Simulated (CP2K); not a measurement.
# CH5ClFNOSi (SMILES N[SiH](Cl)C(O)F): PM3, part 2 of 2

CP2K 2026.2. Earlier steps stand in the parts before.

**3. The distorted shape**

molecule.xyz

```xyz
11

N     -0.943973    -1.076095    -0.995976
Si     0.253721    -0.209843    -0.970605
Cl     0.192025     1.141166    -2.403008
C      0.646498     0.713200     0.711459
O      0.513536    -0.233741     1.856034
F     -0.401608     1.499337     0.887020
H     -1.160579    -1.724970    -0.077079
H     -1.964993    -0.441200    -0.946370
H      1.338017    -1.280395    -1.147806
H      1.545157     1.285509     0.694099
H      0.110468     0.356637     2.543451
```

job.inp

```
&GLOBAL
  PROJECT_NAME job
  RUN_TYPE ENERGY_FORCE
  PRINT_LEVEL MEDIUM
&END GLOBAL

&FORCE_EVAL
  METHOD Quickstep
  &DFT
    &QS
      METHOD PM3
      EPS_DEFAULT 1.0E-10
      &SE
        &COULOMB
          CUTOFF [angstrom] 50
          RC_RANGE [angstrom] 0
        &END COULOMB
        &EXCHANGE
          CUTOFF [angstrom] 50
          RC_RANGE [angstrom] 0
        &END EXCHANGE
      &END SE
    &END QS
    &POISSON
      PERIODIC NONE
      POISSON_SOLVER ANALYTIC
    &END POISSON
    &SCF
      SCF_GUESS ATOMIC
      EPS_SCF 1.0E-06
      MAX_SCF 50
      &OT
        MINIMIZER DIIS
        PRECONDITIONER FULL_ALL
      &END OT
      &OUTER_SCF
        EPS_SCF 1.0E-06
        MAX_SCF 8
      &END OUTER_SCF
    &END SCF
    &PRINT
      &MOMENTS
        PERIODIC F
        REFERENCE COM
        MAX_MOMENT 1
      &END MOMENTS
      &MO_CUBES
        NLUMO 3
        NHOMO -1
        WRITE_CUBE F
      &END MO_CUBES
      &HIRSHFELD OFF
      &END HIRSHFELD
    &END PRINT
  &END DFT
  &SUBSYS
    &CELL
      ABC 19.5 19.2 20.9
      PERIODIC NONE
    &END CELL
    &TOPOLOGY
      COORD_FILE_NAME molecule.xyz
      COORD_FILE_FORMAT XYZ
      &CENTER_COORDINATES
      &END CENTER_COORDINATES
    &END TOPOLOGY
  &END SUBSYS
  &PRINT
    &FORCES ON
    &END FORCES
  &END PRINT
&END FORCE_EVAL
```

Run with:

```bash
$ OMP_NUM_THREADS=1 cp2k.psmp job.inp > job.out
```

Standard output:

```text
CP2K| version string:                                       CP2K version 2026.2
 CP2K| Input file name                                                   job.inp

 GLOBAL| Basis set file name                                           BASIS_SET
 GLOBAL| Potential file name                                           POTENTIAL
 GLOBAL| Coordinate file name                                       molecule.xyz
 GLOBAL| Method name                                                        CP2K
 GLOBAL| Project name                                                        job
 GLOBAL| Run type                                                   ENERGY_FORCE
 GLOBAL| FFT library                                                       FFTW3
 GLOBAL| Diagonalization library                                       ScaLAPACK
 GLOBAL| Global print level                                               MEDIUM
 GLOBAL| Total number of message passing processes                             1
 GLOBAL| Number of threads for this process                                    1
 GLOBAL| CPU model name                                 Intel(R) Xeon(R) 6975P-C

 CELL| Volume [angstrom^3]:                                          7824.960000
 CELL| Vector a [angstrom]:      19.500     0.000     0.000   |a| =    19.500000
 CELL| Vector b [angstrom]:       0.000    19.200     0.000   |b| =    19.200000
 CELL| Vector c [angstrom]:       0.000     0.000    20.900   |c| =    20.900000
 CELL| Angle (b,c), alpha [degree]:                                    90.000000
 CELL| Angle (a,c), beta  [degree]:                                    90.000000
 CELL| Angle (a,b), gamma [degree]:                                    90.000000
 CELL| Numerically orthorhombic:                                             YES
 CELL| Periodicity                                                          NONE

 GENERATE|  Preliminary Number of Bonds generated:                             0
 GENERATE|  Achieved consistency in connectivity generation.

                                   2008 - 2015

 SEMIEMPIRICAL|                             Coulomb Integral cutoff/taper values
 SEMIEMPIRICAL| Cutoff [a.u.]                                             94.486
 SEMIEMPIRICAL| Taper  [a.u.]                                             94.486
 SEMIEMPIRICAL| Range  [a.u.]                                              0.000

 SEMIEMPIRICAL|                            Exchange Integral cutoff/taper values
 SEMIEMPIRICAL| Cutoff [a.u.]                                             94.486
 SEMIEMPIRICAL| Taper  [a.u.]                                             94.486
 SEMIEMPIRICAL| Range  [a.u.]                                              0.000

 ATOMIC KIND INFORMATION

  1. Atomic kind: N                                     Number of atoms:       1

     Orbital Basis Set                                           Nitrogen_STO-6G

       Number of orbital shell sets:                                           2
       Number of orbital shells:                                               2
       Number of primitive Cartesian functions:                               12
       Number of Cartesian basis functions:                                    4
       Number of spherical basis functions:                                    4
       Norm type:                                                              2

     AE Potential information for                                       Nitrogen
       Gaussian exponent of the core charge distribution:               3.555556
       Electronic configuration (s p d ...):                       2   3   0   0

  2. Atomic kind: Si                                    Number of atoms:       1

     Orbital Basis Set                                            Silicon_STO-6G

       Number of orbital shell sets:                                           2
       Number of orbital shells:                                               2
       Number of primitive Cartesian functions:                               12
       Number of Cartesian basis functions:                                    4
       Number of spherical basis functions:                                    4
       Norm type:                                                              2

     AE Potential information for                                        Silicon
       Gaussian exponent of the core charge distribution:               1.623245
       Electronic configuration (s p d ...):                       2   2   0   0

  3. Atomic kind: Cl                                    Number of atoms:       1

     Orbital Basis Set                                           Chlorine_STO-6G

       Number of orbital shell sets:                                           2
       Number of orbital shells:                                               2
       Number of primitive Cartesian functions:                               12
       Number of Cartesian basis functions:                                    4
       Number of spherical basis functions:                                    4
       Norm type:                                                              2

     AE Potential information for                                       Chlorine
       Gaussian exponent of the core charge distribution:               2.040608
       Electronic configuration (s p d ...):                       2   5   0   0

  4. Atomic kind: C                                     Number of atoms:       1

     Orbital Basis Set                                             Carbon_STO-6G

[... 133 lines left out ...]
  ----------------------------------- OT ---------------------------------------

  Step     Update method      Time    Convergence         Total energy    Change
  ------------------------------------------------------------------------------
     1 OT DIIS     0.15E+00    0.0     0.31483030       -47.5497467104 -4.75E+01
     2 OT DIIS     0.15E+00    0.0     0.19145489       -51.3076876971 -3.76E+00
     3 OT DIIS     0.15E+00    0.0     0.14458484       -52.3606759511 -1.05E+00
[... 46 lines of this table left out ...]
    50 OT DIIS     0.15E+00    0.0     0.00007342       -54.4046776415 -7.92E-07

  Leaving inner SCF loop after reaching    50 steps.

  Core-core repulsion energy [eV]:                           3125.44266641446848
  Core Hamiltonian energy [eV]:                             -2394.68303308742315
  Two-electron integral energy [eV]:                        -4422.37240044308146
  Electronic energy [eV]:                                   -4605.86923330896389

  Total energy [eV]:                                        -1480.42656689449541

  Atomic reference energy [eV]:                              1477.01948198986861
  Heat of formation [kcal/mol]:                               -78.56925063551640

  outer SCF iter =    1 RMS gradient =   0.73E-04 energy =        -54.4046776415

  ----------------------------------- OT ---------------------------------------
  Minimizer      : DIIS                : direct inversion
                                         in the iterative subspace
                                         using   7 DIIS vectors
                                         safer DIIS on
  Preconditioner : FULL_ALL            : diagonalization, state selective
  Precond_solver : DEFAULT
  stepsize       :    0.15000000                  energy_gap     :    0.08000000
  eps_taylor     :   0.10000E-15                  max_taylor     :             4
  ----------------------------------- OT ---------------------------------------

  Step     Update method      Time    Convergence         Total energy    Change
  ------------------------------------------------------------------------------
     1 OT DIIS     0.15E+00    0.0     0.00030609       -54.4046784217 -7.80E-07
     2 OT DIIS     0.15E+00    0.0     0.00018709       -54.4046846320 -6.21E-06
     3 OT DIIS     0.15E+00    0.0     0.00004920       -54.4046885182 -3.89E-06
     4 OT DIIS     0.15E+00    0.0     0.00001251       -54.4046888800 -3.62E-07
     5 OT DIIS     0.15E+00    0.0     0.00000299       -54.4046889017 -2.17E-08
     6 OT DIIS     0.15E+00    0.0     0.00000088       -54.4046889028 -1.17E-09

  *** SCF run converged in     6 steps ***

  Core-core repulsion energy [eV]:                           3125.44266641446848
  Core Hamiltonian energy [eV]:                             -2394.69829997775787
  Two-electron integral energy [eV]:                        -4422.34247953690374
  Electronic energy [eV]:                                   -4605.86953974620974

  Total energy [eV]:                                        -1480.42687333174172

  Atomic reference energy [eV]:                              1477.01948198986861
  Heat of formation [kcal/mol]:                               -78.57631724684954

  outer SCF iter =    2 RMS gradient =   0.88E-06 energy =        -54.4046889028
  outer SCF loop converged in   2 iterations or   56 steps

 POPULATION ANALYSIS

  # Atom   Element   Kind        Atomic population                    Net charge
       1      N         1                 5.277372                     -0.277372
       2      Si        2                 3.161030                      0.838970
       3      Cl        3                 7.286480                     -0.286480
[... 7 lines of this table left out ...]
      11      H         7                 0.809642                      0.190358
 # Total charge                          38.000000                     -0.000000

 SE_DIPOLE| Dipole type                                             non-periodic
 SE_DIPOLE| Moment [a.u.]           0.24898984       0.19609340      -0.64376106
 SE_DIPOLE| Moment [Debye]          0.63286898       0.49841967      -1.63627724
 SE_DIPOLE| Derivative [a.u.]       0.00000000       0.00000000       0.00000000

 *** WARNING in qs_scf_post_se.F:140 :: Printing of MO cube files not ***
 *** implemented for Semi-Empirical method.                           ***

 ENERGY| Total FORCE_EVAL ( QS ) energy [hartree]            -54.404688902945708

 FORCES| Atomic forces [hartree/bohr]
 FORCES|   Atom     x               y               z               |f|
 FORCES|      1 -2.74372176E-01 -1.02140379E-01  7.64258221E-02   3.02578344E-01
 FORCES|      2  1.97016258E-01  7.20724731E-02  6.04845527E-03   2.09872416E-01
 FORCES|      3  1.92784046E-03  1.81979588E-02 -1.68401378E-02   2.48691077E-02
[... 8 lines of this table left out ...]
 FORCES| Sum    -1.05471187E-15  5.27355937E-16  1.59594560E-15
 FORCES| Total atomic force                                       1.98432955E-15

 MEMORY| Estimated peak process memory [MiB]                                 189

 -------------------------------------------------------------------------------
 ----                             MULTIGRID INFO                            ----
 -------------------------------------------------------------------------------
 total grid count     :          6162              cutoff [a.u.]            1.00

 -------------------------------------------------------------------------------
 -                                                                             -
 -                                T I M I N G                                  -
 -                                                                             -
 -------------------------------------------------------------------------------
 SUBROUTINE                       CALLS  ASD         SELF TIME        TOTAL TIME
                                MAXIMUM       AVERAGE  MAXIMUM  AVERAGE  MAXIMUM
 CP2K                                 1  1.0    0.004    0.004    0.438    0.438
 qs_forces                            1  2.0    0.000    0.000    0.425    0.425
 qs_energies                          1  3.0    0.000    0.000    0.423    0.423
 scf_env_do_scf                       1  4.0    0.000    0.000    0.418    0.418
 scf_env_do_scf_inner_loop           56  5.0    0.003    0.003    0.407    0.407
 qs_scf_new_mos                      56  6.0    0.000    0.000    0.365    0.365
 qs_scf_loop_do_ot                   56  7.0    0.000    0.000    0.364    0.364
 ot_scf_mini                         56  8.0    0.000    0.000    0.348    0.348
 dbcsr_multiply_generic            1226 11.3    0.018    0.018    0.307    0.307
 ot_mini                             56  9.0    0.000    0.000    0.226    0.226
 qs_ot_get_derivative                56 10.0    0.000    0.000    0.177    0.177
 make_m2s                          2452 12.3    0.010    0.010    0.149    0.149
 qs_ot_get_derivative_diag           49 11.0    0.001    0.001    0.127    0.127
 qs_ot_get_p                         58  8.9    0.000    0.000    0.094    0.094
 make_images                       2452 13.3    0.021    0.021    0.093    0.093
 -------------------------------------------------------------------------------

 -------------------------------------------------------------------------------
```

Wall time 1.4 s (1 thread of Intel Xeon 6975P-C (Granite Rapids), shared host); peak memory 0.19 GiB.

**4. Results**

What follows sums up all 2 parts.

Level: PM3.

```
                                                  quantity            value
                                 first shape: total energy     -54.49141 Eh
                                first shape: dipole moment           2.18 D
    first shape: heat of formation at this unrelaxed shape  -133.0 kcal/mol
                     first shape: largest force on an atom       5.201 eV/Å
                             distorted shape: total energy     -54.40469 Eh
                            distorted shape: dipole moment           1.82 D
distorted shape: heat of formation at this unrelaxed shape   -78.6 kcal/mol
                 distorted shape: largest force on an atom      15.559 eV/Å
                    energy change with the atoms displaced         2.360 eV
```

**Reading.** With the atoms displaced the energy rises by 2.36 eV (228 kJ/mol). The first shape isn't relaxed at this level, so the change isn't measured from a minimum. The largest force (first shape) is 5.20 eV/Å: the shape isn't a stationary point for this species at this level.
